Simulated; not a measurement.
# Ge8F: the cost of one run

Method: DFT PBE+D3(BJ), scalar-relativistic, plane waves, PAW.

6 further runs of the same task are left out: 1 that didn't finish, 5 set aside as unsound or not needed. Runs told in other sessions of the task aren't counted.

## 1. The starting structure

Symmetry: P1, No. 1, triclinic system. Conventional cell: a = 8.045 Å, b = 8.045 Å, c = 17.784 Å, α = 90.00°, β = 90.00°, γ = 120.00°. Ge (site symmetry 1) has 3 Ge at 2.42 Å and 1 F at 3.23 Å in its first shell of neighbours. Around Ge (site symmetry 1) lie 3 Ge at 2.42 Å. Only part of the 9 independent sites is listed.

Structure file:

```cif
data_structure
_symmetry_space_group_name_H-M 'P 1'
_symmetry_Int_Tables_number 1
_cell_length_a 8.0454
_cell_length_b 8.0454
_cell_length_c 17.7843
_cell_angle_alpha 90.000
_cell_angle_beta 90.000
_cell_angle_gamma 120.000
_cell_volume 996.92
loop_
_atom_site_label
_atom_site_type_symbol
_atom_site_fract_x
_atom_site_fract_y
_atom_site_fract_z
_atom_site_occupancy
Ge1 Ge 0.16667 0.33333 0.26339 1
Ge2 Ge 0.16667 0.83333 0.26339 1
Ge3 Ge 0.66667 0.33333 0.26339 1
Ge4 Ge 0.66667 0.83333 0.26339 1
Ge5 Ge 0.33333 0.16667 0.22492 1
Ge6 Ge 0.33333 0.66667 0.22492 1
Ge7 Ge 0.83333 0.16667 0.22492 1
Ge8 Ge 0.83333 0.66667 0.22492 1
F1 F 0.16667 0.44444 0.43771 1
```

This is the geometry of the first run shown, built on a cell relaxed beforehand with the same method.

## 2. What is varied

Atoms count from 1 in the order of the input.

F is moved over the surface cell at a fixed height above a rigid substrate; the origin of the map has the adsorbate above Ge1; the height is held at 3.10 Å.

First coordinate, position of F9 along the first surface vector, from above Ge1: 9 values from 0.000 to 0.889, periodic. Second coordinate, position of F9 along the second surface vector, from above Ge1: 9 values from 0.000 to 0.889, periodic.

Nothing else is relaxed. Points are written as (first, second).

The two vectors of the plane (Å): (4.023, 0.000, 0.000); (-2.011, 3.484, 0.000).

## 3. The run at (0/9, 2/9) of the map's two axes

The cell repeats along c, and a dipole correction in the vacuum removes the field between the copies.

Contents of input.yaml:

```yaml
crystal:
  lattice:
    - [8.045379086, 0.0, 0.0]
    - [-4.022689543, 6.9675026716, 0.0]
    - [0.0, 0.0, 17.784261026]
  atoms:
    - { symbol: Ge, position: [0.1666666667, 0.3333333333, 0.2633936276] }
    - { symbol: Ge, position: [0.1666666667, 0.8333333333, 0.2633936276] }
    - { symbol: Ge, position: [0.6666666667, 0.3333333333, 0.2633936276] }
    - { symbol: Ge, position: [0.6666666667, 0.8333333333, 0.2633936276] }
    - { symbol: Ge, position: [0.3333333333, 0.1666666667, 0.2249179763] }
    - { symbol: Ge, position: [0.3333333333, 0.6666666667, 0.2249179763] }
    - { symbol: Ge, position: [0.8333333333, 0.1666666667, 0.2249179763] }
    - { symbol: Ge, position: [0.8333333333, 0.6666666667, 0.2249179763] }
    - { symbol: F, position: [0.1666666667, 0.4444444444, 0.4377050592], spin: 1.0 }
basis:
  ecutwfc: 420
kpoints:
  mp_grid: { grid: [6, 6, 1] }
hamiltonian:
  xc: pbe
  pseudopotentials: { kind: paw, paw: { folder: soft_1 } }
  dispersion: d3bj
scf:
  occupations: { method: gaussian, width: 0.1 }
output:
  forces: true
  eigenvalues: true
  populations: true
magnetization:
  spin_polarized: true
efield:
  axis: 3
  dipole_correction: true
  ramp_width: 0.04
```

The run is started by

```
$ dft run input.yaml --threads 2 --pin off --max-ram 6144MiB --backend cpu --events-out ev --progress --plain --runs-dir out
```

Q: Estimate wall time and peak memory on 2 threads of AMD EPYC 9R45 (Zen 5), shared host.

About 2.6 min, with a peak of 2.5 GiB.
